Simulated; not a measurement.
# Ga2SbAs: lattice vibrations and screening, part 2 of 4

Aim: for Ga2SbAs, relax the cell, relax to small forces and stress, compute the phonons at Γ and, if it has a gap, its response to an electric field and read the electric field gradients at the nuclei.

DFT PBEsol, scalar-relativistic, plane waves, PAW. Earlier steps stand in the parts before. The cell was made up by rule, so the compound may not exist in this form.

## (4) Full relaxation

input.yaml

```yaml
crystal:
  lattice:
    - [4.1554114553, 0.0, 0.0]
    - [-2.0777057277, 3.5986918835, 0.0]
    - [0.0, 0.0, 6.8451255734]
  atoms:
    - { symbol: Ga, position: [0.0, 0.0, 0.4855194691] }
    - { symbol: Ga, position: [0.6666666667, 0.3333333333, 0.0159012105] }
    - { symbol: Sb, position: [0.0, 0.0, 0.8731019671] }
    - { symbol: As, position: [0.6666666667, 0.3333333333, 0.3752773533] }
basis:
  ecutwfc: 420
kpoints:
  mp_grid: { grid: [12, 12, 6] }
hamiltonian:
  xc: pbesol
scf:
  occupations: { method: gaussian, width: 0.1 }
output:
  forces: true
  stress: true
  eigenvalues: true
  write_density: true
  write_potential: true
  elf: true
  volumetric_format: npy
relax:
  adjacent_minimum: "off"
  f_tol: 0.005
  max_steps: 80
  cell: { stress_tol: 0.05 }
```

Run with:

```console
> dft run input.yaml --threads 2 --pin off --max-ram 6144MiB --backend cpu --events-out ev --progress --plain --runs-dir out
```

Standard output:

```text
Warning: RAYON_NUM_THREADS=2 ignored (pool sized by the plan → 2); use --threads N
Engine: dft, aarch64-unknown-linux-gnu
Pseudopotentials: kind: paw
Pseudopotential: Ga, paw, valence charge 13, recommended cutoff 420 eV (normal), Ga.paw
Pseudopotential: Sb, paw, valence charge 15, recommended cutoff 420 eV (normal), Sb.paw
Pseudopotential: As, paw, valence charge 15, recommended cutoff 420 eV (normal), As.paw
Functional definition: PBEsol
  exchange = pbesol_x
  correlation = pbesol_c
Crystal: 4 atoms, lattice volume = 102.362 Å³
Basis set: ecut = 420 eV, 1973 PW (Γ), exchange–correlation on 60×60×96 points (8 copies of the dense FFT grid, shifted against one another)
Bands: 34, of which v1, the nominal top of the filled ones, is band 28 counted from 1 (27 counted from 0)
Symmetry: 6 space group operations
Space group: P3m1 (ITA 156), of the structure as read, at distance tolerance 4.7e-5 Å
k-points: 100 of 864 (time reversal used)
Non-local potential: Ga, projectors of the file, l = 0: 2, l = 1: 2, l = 2: 3, l = 3: 1
Non-local potential: Sb, projectors of the file, l = 0: 2, l = 1: 2, l = 2: 2, l = 3: 2
Non-local potential: As, projectors of the file, l = 0: 2, l = 1: 2, l = 2: 3, l = 3: 1
PAW form: soft (Blöchl's): semilocal exchange-correlation on the pseudo side does not see the compensation charge
PAW frozen core: Ga, regenerated for the run's functional, and the local potential with it (the file was generated under x = pbe(κ = 0.804, μ = 0.2195149727645171), c = pbe(β = 0.06672455060314922))
PAW frozen core: Sb, regenerated for the run's functional, and the local potential with it (the file was generated under x = pbe(κ = 0.804, μ = 0.2195149727645171), c = pbe(β = 0.06672455060314922))
PAW frozen core: As, regenerated for the run's functional, and the local potential with it (the file was generated under x = pbe(κ = 0.804, μ = 0.2195149727645171), c = pbe(β = 0.06672455060314922))
PAW one-centre angular grid: Ga, 590 points (default); XC on 64 Gauss nodes
PAW one-centre angular grid: Sb, 590 points (default); XC on 64 Gauss nodes
PAW one-centre angular grid: As, 590 points (default); XC on 64 Gauss nodes
Initial density: superposition of atomic densities (neutral atoms: chi_scale 0, normalization atom), corrected by the library's trained network
Initial wavefunctions: pseudopotential atomic-orbital guess
Functional: x = pbesol(κ = 0.804, μ = 0.12345679012345678), c = pbesol(β = 0.046)
SCF iter   1: F=—  HF=-18708.214625 eV  |F-HF|=—  |Δ(HF+E_count)|=         —  Δρ=3.03e-3  dr2=2.13e-2  ethr=1.77e-3  ⟨swp⟩=6.2  Hψ=13671  notcnv=0
preconditioner: auto → Resta (q_TF=auto, 2.467 Å⁻¹)  ε∞=3.4  [insulator: Δε(μ)=0.104 eV  Ē_g=14.115 eV  σ=0.100 eV  W_gap=0.53  n_scr=22 (ndim 8)  ℏωp=22.0 eV  f_vac=0.085  D(μ)=0.13/eV (n_scr^D=0)  ε∞_Penn≈3.4]
SCF iter   2: F=—  HF=-18708.205685 eV  |F-HF|=—  |Δ(HF+E_count)|=   8.94e-3  Δρ=1.62e-3  dr2=4.25e-3  ethr=3.80e-5  ⟨swp⟩=2.5  Hψ=6818  notcnv=0
SCF iter   3: F=—  HF=-18708.204806 eV  |F-HF|=—  |Δ(HF+E_count)|=   8.79e-4  Δρ=4.68e-4  dr2=3.57e-4  ethr=7.58e-6  ⟨swp⟩=2.0  Hψ=5570  notcnv=0  defer=1
SCF iter   4: F=—  HF=-18708.204777 eV  |F-HF|=—  |Δ(HF+E_count)|=   2.90e-5  Δρ=2.21e-4  dr2=7.85e-5  ethr=6.38e-7  ⟨swp⟩=2.0  Hψ=6073  notcnv=0  defer=1
SCF iter   5: F=—  HF=-18708.204802 eV  |F-HF|=—  |Δ(HF+E_count)|=   2.46e-5  Δρ=1.17e-4  dr2=1.44e-5  ethr=1.40e-7  ⟨swp⟩=2.0  Hψ=5074  notcnv=0  defer=1
SCF iter   6: F=—  HF=-18708.204803 eV  |F-HF|=—  |Δ(HF+E_count)|=   8.77e-7  Δρ=3.13e-5  dr2=1.24e-6  ethr=2.57e-8  ⟨swp⟩=2.0  Hψ=5071  notcnv=0  defer=1
SCF iter   7: F=—  HF=-18708.204804 eV  |F-HF|=—  |Δ(HF+E_count)|=   1.41e-6  Δρ=1.45e-5  dr2=1.74e-7  ethr=2.21e-9  ⟨swp⟩=2.0  Hψ=5574  notcnv=0  defer=1
SCF iter   8: F=-18708.204804 eV  HF=-18708.204804 eV  |F-HF|=2.62e-8  |Δ(HF+E_count)|=   9.53e-8  Δρ=3.52e-6  dr2=1.99e-8  ethr=1.79e-10  ⟨swp⟩=13.6  Hψ=25971  notcnv=0
SCF 1 converged in 8 iterations: F = -18708.204804 eV  dr2 = 1.99e-8
relax step   1: F+E_penalty+E_count = -18708.20480442 eV  Δ(F+E_penalty+E_count) = +0.000e0 eV  max|allowed force component| = 3.771e-2 eV/Å  Δτ_max = 0.0000 Å  P = -0.072 GPa  Ω = 102.362 Å³  (8 SCF iters, dr2 threshold 1.00e-7 eV, accepted)
Crystal: 4 atoms, lattice volume = 102.195 Å³
Initial density: handed on by an earlier stage of this run
Initial wavefunctions: those handed on with the density
iter 1 solved again at ethr=4.28e-7 eV; its pass at ethr=3.10e-3 eV (dr2=2.39e-4 eV) is discarded
SCF iter   1: F=—  HF=-18708.205076 eV  |F-HF|=—  |Δ(HF+E_count)|=         —  Δρ=5.84e-4  dr2=2.60e-4  ethr=4.28e-7  ⟨swp⟩=2.1  Hψ=16113  notcnv=0
preconditioner: auto → Resta (q_TF=auto, 2.468 Å⁻¹)  ε∞=3.4  [insulator: Δε(μ)=0.099 eV  Ē_g=14.147 eV  σ=0.100 eV  W_gap=0.52  n_scr=22 (ndim 8)  ℏωp=22.0 eV  f_vac=0.072  D(μ)=0.13/eV (n_scr^D=0)  ε∞_Penn≈3.4]
SCF iter   2: F=—  HF=-18708.205015 eV  |F-HF|=—  |Δ(HF+E_count)|=   6.06e-5  Δρ=2.93e-4  dr2=5.77e-5  ethr=4.28e-7  ⟨swp⟩=2.0  Hψ=3755  notcnv=0
SCF iter   3: F=—  HF=-18708.205004 eV  |F-HF|=—  |Δ(HF+E_count)|=   1.07e-5  Δρ=6.32e-5  dr2=4.80e-6  ethr=1.03e-7  ⟨swp⟩=3.0  Hψ=5990  notcnv=0
SCF iter   4: F=—  HF=-18708.205003 eV  |F-HF|=—  |Δ(HF+E_count)|=   1.21e-6  Δρ=2.65e-5  dr2=7.93e-7  ethr=8.57e-9  ⟨swp⟩=2.0  Hψ=5200  notcnv=0
SCF iter   5: F=—  HF=-18708.205003 eV  |F-HF|=—  |Δ(HF+E_count)|=   3.96e-7  Δρ=9.84e-6  dr2=1.14e-7  ethr=1.42e-9  ⟨swp⟩=2.0  Hψ=5200  notcnv=0
SCF iter   6: F=-18708.205003 eV  HF=-18708.205003 eV  |F-HF|=5.10e-9  |Δ(HF+E_count)|=   3.52e-8  Δρ=2.44e-6  dr2=9.57e-9  ethr=1.59e-10  ⟨swp⟩=8.0  Hψ=20107  notcnv=0
SCF 2 converged in 6 iterations: F = -18708.205003 eV  dr2 = 9.57e-9
relax step   2: F+E_penalty+E_count = -18708.20500282 eV  Δ(F+E_penalty+E_count) = -1.984e-4 eV  max|allowed force component| = 2.821e-2 eV/Å  Δτ_max = 0.0083 Å  P = +0.037 GPa  Ω = 102.195 Å³  energy of the carried Pulay correction = +3.376e-5 eV  (6 SCF iters, dr2 threshold 8.89e-8 eV, accepted)
Crystal: 4 atoms, lattice volume = 102.251 Å³
iter 1 solved again at ethr=7.17e-8 eV; its pass at ethr=3.10e-3 eV (dr2=4.02e-5 eV) is discarded
SCF iter   1: F=—  HF=-18708.205119 eV  |F-HF|=—  |Δ(HF+E_count)|=         —  Δρ=2.36e-4  dr2=4.30e-5  ethr=7.17e-8  ⟨swp⟩=2.1  Hψ=15753  notcnv=0
preconditioner: auto → Resta (q_TF=auto, 2.468 Å⁻¹)  ε∞=3.4  [insulator: Δε(μ)=0.099 eV  Ē_g=14.145 eV  σ=0.100 eV  W_gap=0.52  n_scr=22 (ndim 8)  ℏωp=22.0 eV  f_vac=0.073  D(μ)=0.14/eV (n_scr^D=0)  ε∞_Penn≈3.4]
SCF iter   2: F=—  HF=-18708.205111 eV  |F-HF|=—  |Δ(HF+E_count)|=   7.52e-6  Δρ=1.19e-4  dr2=9.51e-6  ethr=7.17e-8  ⟨swp⟩=2.0  Hψ=3750  notcnv=0
SCF iter   3: F=—  HF=-18708.205109 eV  |F-HF|=—  |Δ(HF+E_count)|=   2.51e-6  Δρ=2.51e-5  dr2=7.47e-7  ethr=1.70e-8  ⟨swp⟩=3.0  Hψ=5966  notcnv=0
SCF iter   4: F=—  HF=-18708.205108 eV  |F-HF|=—  |Δ(HF+E_count)|=   1.91e-7  Δρ=1.06e-5  dr2=1.25e-7  ethr=1.33e-9  ⟨swp⟩=2.0  Hψ=5203  notcnv=0
SCF iter   5: F=-18708.205108 eV  HF=-18708.205108 eV  |F-HF|=4.16e-9  |Δ(HF+E_count)|=   6.50e-8  Δρ=3.86e-6  dr2=1.76e-8  ethr=8.88e-11  ⟨swp⟩=8.8  Hψ=21975  notcnv=0
SCF 3 converged in 5 iterations: F = -18708.205108 eV  dr2 = 1.76e-8
relax step   3: F+E_penalty+E_count = -18708.20510828 eV  Δ(F+E_penalty+E_count) = -1.055e-4 eV  max|allowed force component| = 1.074e-3 eV/Å  Δτ_max = 0.0034 Å  P = -0.001 GPa  Ω = 102.251 Å³  energy of the carried Pulay correction = +2.248e-5 eV  (5 SCF iters, dr2 threshold 4.97e-8 eV, accepted)
Initial wavefunctions: pseudopotential atomic-orbital guess (no wavefunctions were taken with the density)
iter 1 solved again at ethr=5.28e-7 eV; its pass at ethr=3.10e-3 eV (dr2=2.96e-4 eV) is discarded
SCF iter   1: F=—  HF=-18708.205080 eV  |F-HF|=—  |Δ(HF+E_count)|=         —  Δρ=5.54e-6  dr2=2.69e-8  ethr=5.28e-7  ⟨swp⟩=3.0  Hψ=21502  notcnv=0
eigensolver tolerance schedule: the retry pair's looser diagonalisation over-reported the residual by 10985.15 of it (diagonalisation noise at an unbounded share of the residual, at the tolerance the schedule requests for it); recorded, not acted on — ethr = c·dr2/N_el stays at c = 1.0e-1
SCF iter   2: F=—  HF=-18708.205080 eV  |F-HF|=—  |Δ(HF+E_count)|=   4.62e-8  Δρ=3.41e-6  dr2=1.48e-8  ethr=4.81e-11  ⟨swp⟩=3.0  Hψ=7865  notcnv=0
SCF iter   3: F=—  HF=-18708.205080 eV  |F-HF|=—  |Δ(HF+E_count)|=   4.06e-9  Δρ=2.02e-6  dr2=6.27e-9  ethr=2.65e-11  ⟨swp⟩=2.0  Hψ=4151  notcnv=0
SCF iter   4: F=—  HF=-18708.205080 eV  |F-HF|=—  |Δ(HF+E_count)|=   1.96e-9  Δρ=7.78e-7  dr2=1.23e-9  ethr=1.12e-11  ⟨swp⟩=2.3  Hψ=4903  notcnv=0
SCF iter   5: F=—  HF=-18708.205080 eV  |F-HF|=—  |Δ(HF+E_count)|=  2.55e-10  Δρ=5.97e-7  dr2=4.00e-10  ethr=2.19e-12  ⟨swp⟩=2.0  Hψ=3899  notcnv=0
SCF iter   6: F=—  HF=-18708.205080 eV  |F-HF|=—  |Δ(HF+E_count)|=  1.46e-10  Δρ=1.93e-7  dr2=4.32e-11  ethr=1.00e-12  ⟨swp⟩=2.0  Hψ=5196  notcnv=0
SCF iter   7: F=-18708.205080 eV  HF=-18708.205080 eV  |F-HF|=0.00e0  |Δ(HF+E_count)|=  1.46e-11  Δρ=6.27e-8  dr2=4.22e-12  ethr=1.00e-12  ⟨swp⟩=6.0  Hψ=15951  notcnv=0
SCF 4 converged in 7 iterations: F = -18708.205080 eV  dr2 = 4.22e-12
relax step   4: F+E_penalty+E_count = -18708.20508007 eV  Δ(F+E_penalty+E_count) = +2.822e-5 eV  max|allowed force component| = 1.080e-3 eV/Å  Δτ_max = 0.0000 Å  P = -0.001 GPa  Ω = 102.251 Å³  stress off target by 3.61e-3 GPa  SCF on the basis re-selected at this cell (its energy is not comparable with the rows above)  (7 SCF iters)
basis re-selected at this cell: Δ(F+E_penalty+E_count) = +2.822e-5 eV, ΔP = +0.000 GPa vs the last step (what re-selecting the basis moved, of the pressure what is left beyond the Pulay correction that the steps carried, after the strain that the cell walked since its last selection, with what the two solves' SCF thresholds leave and, on support functions, any second-order correction that the steps lacked; it is no measure of the basis error at this ecutwfc). This SCF's stress stands 3.61e-3 GPa from its target on what of the cell is left free (relax.cell.stress_tol is 5.00e-2 GPa) and its largest allowed force component is 1.08e-3 eV/Å (relax.f_tol is 5.00e-3 eV/Å): within both
SCF converged after 7 iterations
Free energy (F): -18708.205080 eV
Harris-Foulkes:  -18708.205080 eV  (|F-HF|=0.00e0)
Internal energy: -18708.204390 eV  (E = F + TS)
E sigma→0 (E₀):  -18708.204735 eV
Entropy (-TS):   -0.000690 eV (-0.173 meV/atom)
Fermi energy:    8.070102 eV
--- Per-component energies (eV) ---
  E_band       = -582.640573
  E_kinetic    = 542.859899
  E_local      = -7887.707284  (includes V_loc(G=0)·N_el)
  E_nonlocal   = 548.169949
  E_hartree    = 3796.615873
  E_xc         = -352.898512
  E_vxc        = -291.729407  (∫ρ·V_xc dr)
  E_paw        = -10192.659793  (= ΣΔE_a)
  E_vpaw       = -1087.465265  (= ΣTr[D̂ρ^β])
  E_aug_tail   = -0.000225  (compensation charges beyond the density's cutoff)
  E_ewald      = -5165.608537
  E_core_change = 3.024241  (= ΣΔE_core)
  E_smearing   = -0.000690  (= −TS)
  E_closure    = -0.000000  (closes the sum)
  Σ components = -18708.205080   (vs F -18708.205080, Δ=0.00e0)
--- Forces (eV/Å), atoms counted from 1 ---
  atom   1  Ga    -0.00000000    -0.00000000    -0.00026140
  atom   2  Ga     0.00000000     0.00000000    -0.00107964
  atom   3  Sb    -0.00000000    -0.00000000     0.00064194
  atom   4  As     0.00000000     0.00000000     0.00069895
  max |Σ_I F_I| component: 1.58e-7 eV/Å
--- Stress (GPa, compression-positive) ---
       -0.002955       0.000000       0.000000
        0.000000      -0.002955      -0.000000
        0.000000      -0.000000       0.003609
  P = ⅓ Tr σ = -0.0008 GPa (-0.008 kbar)
--- Band table (eV; the first three rows and the last of 100) ---
  k-point 0: bands = ["-27.7125", "-27.7125", "-27.7071", "-27.7010", "-27.7010", "-20.6317", "-20.6251", "-20.6251", "-20.5997", "-20.5997", "-7.2972", "-7.2613", "-7.2613", "-7.2117", "-7.2117", "-7.0130", "-6.9741", "-6.9741", "-6.9210", "-6.9210", "-4.4814", "-2.5274", "1.2510", "6.4407", "6.4407", "7.3481", "7.6368", "8.1188", "8.1188", "8.9445", "10.8280", "10.8280", "11.2668", "12.7349"]
  k-point 1: bands = ["-27.7125", "-27.7125", "-27.7071", "-27.7010", "-27.7010", "-20.6317", "-20.6251", "-20.6251", "-20.5997", "-20.5997", "-7.2970", "-7.2613", "-7.2613", "-7.2117", "-7.2117", "-7.0133", "-6.9741", "-6.9741", "-6.9210", "-6.9210", "-4.4258", "-2.6928", "1.5865", "6.3082", "6.4836", "6.4836", "7.9523", "8.0195", "8.0195", "9.5276", "10.9452", "10.9452", "11.2036", "12.5610"]
  k-point 2: bands = ["-27.7125", "-27.7125", "-27.7071", "-27.7010", "-27.7010", "-20.6317", "-20.6251", "-20.6251", "-20.5997", "-20.5997", "-7.2965", "-7.2612", "-7.2612", "-7.2118", "-7.2118", "-7.0139", "-6.9741", "-6.9741", "-6.9210", "-6.9210", "-4.2873", "-3.0198", "2.4406", "4.9368", "6.5847", "6.5847", "7.8152", "7.8152", "8.1295", "9.7846", "11.2445", "11.2445", "11.8644", "12.1608"]
  k-point 99: bands = ["-27.7123", "-27.7121", "-27.7066", "-27.7011", "-27.7011", "-20.6269", "-20.6259", "-20.6241", "-20.5973", "-20.5972", "-7.3230", "-7.2594", "-7.2459", "-7.2155", "-7.2117", "-7.0175", "-6.9782", "-6.9606", "-6.9260", "-6.9253", "-2.8450", "-1.2317", "1.0612", "1.2431", "3.9238", "4.3055", "5.8936", "6.3531", "9.4499", "9.5591", "11.9029", "12.3262", "12.9158", "13.9986"]
--- Relaxed structure (3 steps of the walk, 3 accepted, 1 SCFs on fresh bases) ---
  F+E_penalty+E_count = -18708.20508007 eV   max|allowed force component| = 1.080e-3 eV/Å   (the final SCF, on the basis selected at the relaxed cell)
  cell:  # Å, volume = 102.2506 Å³
    - [4.150912396653236, 2.883615086534517e-11, 1.4546930075919893e-19]
    - [-2.0754561983515916, 3.5947955843710333, -8.324930867104294e-20]
    - [2.3962864844523022e-19, -2.0000088557360338e-20, 6.8524860012554445]
  atoms:
    - { symbol: Ga, position: [-3.691932805930193e-17, 4.405304797297474e-20, 0.48624210511117916] }
    - { symbol: Ga, position: [0.6666666666666666, 0.3333333333333333, 0.015626400396413734] }
    - { symbol: Sb, position: [-3.699947433491373e-17, 3.979910167560078e-21, 0.873167252625989] }
    - { symbol: As, position: [0.6666666666666666, 0.3333333333333333, 0.3747642418664181] }
```

Wall time 73 s (2 threads of Arm Neoverse V2, shared host); peak memory 0.58 GiB.

Step by step:

```
step  energy from step 1 (eV/cell)  largest force component (eV/Å)  pressure (GPa)  volume (Å³)
   1                        0.0000                          0.0377           -0.07       102.36
   2                       -0.0002                          0.0282            0.04       102.19
   3                       -0.0003                          0.0011            0.00       102.25
   4                       -0.0003                          0.0011            0.00       102.25
```

Step 1 is the start. Step 4 repeats the geometry before it on a plane-wave basis chosen anew for that cell, so its energy need not be comparable with the rows above.

|  | before | after | change |
| --- | --- | --- | --- |
| a (Å) | 4.155 | 4.151 | -0.1 % |
| b (Å) | 4.155 | 4.151 | -0.1 % |
| c (Å) | 6.845 | 6.852 | +0.1 % |
| volume (Å³/atom) | 25.59 | 25.56 | -0.1 % |
| shortest distance (Å) | 2.460 | 2.461 | 0.0 % |
| space group (0.01 Å) | P3m1 | P3m1 | same |

Forces and stress were held to the start's 6 operations: a distortion of lower symmetry was not tested.

Density in a lattice plane of the grid's cell (edges 4.15 and 6.85 Å, at 0.000 of the third edge), which holds Ga and Sb.

Values in e/Å³, 12 rows by 8 columns:
```
13.74  3.52  0.49  0.20  0.15  0.20  0.49  3.52
14.66  3.72  0.44  0.14  0.08  0.14  0.44  3.72
 1.09  0.61  0.21  0.07  0.04  0.07  0.21  0.61
 0.40  0.29  0.12  0.04  0.03  0.04  0.12  0.29
 1.64  0.62  0.17  0.07  0.05  0.07  0.17  0.62
43.47  4.37  0.32  0.15  0.13  0.15  0.32  4.37
 6.68  1.25  0.30  0.23  0.23  0.23  0.30  1.25
 0.26  0.19  0.16  0.18  0.21  0.18  0.16  0.19
 0.05  0.05  0.07  0.09  0.11  0.09  0.07  0.05
 0.04  0.04  0.05  0.07  0.08  0.07  0.05  0.04
 0.14  0.13  0.11  0.11  0.12  0.11  0.11  0.13
 0.81  0.52  0.28  0.19  0.18  0.21  0.27  0.52
```
Columns run along the first of these edges and rows up along the second, over one cell in 8 and 12 even steps from the bottom left corner. Atoms in the plane (fractional): Ga at (1.00, 0.49), Sb at (1.00, 0.87).

ELF in the same plane.

Values, 12 rows by 8 columns:
```
0.00 0.14 0.46 0.55 0.34 0.55 0.46 0.14
0.00 0.13 0.42 0.43 0.19 0.43 0.42 0.13
0.33 0.40 0.51 0.23 0.06 0.23 0.51 0.40
0.64 0.62 0.41 0.09 0.03 0.09 0.41 0.62
0.19 0.27 0.28 0.17 0.13 0.17 0.28 0.27
0.25 0.11 0.30 0.47 0.46 0.47 0.30 0.11
0.08 0.21 0.41 0.63 0.59 0.63 0.41 0.21
0.25 0.27 0.44 0.55 0.54 0.55 0.44 0.27
0.09 0.10 0.17 0.32 0.41 0.32 0.17 0.10
0.06 0.06 0.09 0.18 0.25 0.18 0.09 0.06
0.39 0.39 0.35 0.29 0.26 0.29 0.35 0.39
0.34 0.39 0.61 0.45 0.30 0.45 0.61 0.39
```
Columns run along the first of these edges and rows up along the second, over one cell in 8 and 12 even steps from the bottom left corner. Atoms in the plane (fractional): Ga at (1.00, 0.49), Sb at (1.00, 0.87).

Both are smooth fields of the valence electrons: close to the nuclei they are not physical.

Maxima of ELF outside the ion cores: 0.78 on the As–Ga line, 1.1 Å from As; 0.70 on the Sb–Ga line, 1.3 Å from Sb; 0.68 on the Ga–Sb line, 1.4 Å from Ga.

The cell was built by a swap of Sb by As on half of its sites in GaSb; it need not be the stable form of this composition.

[end of part 2 of 4]
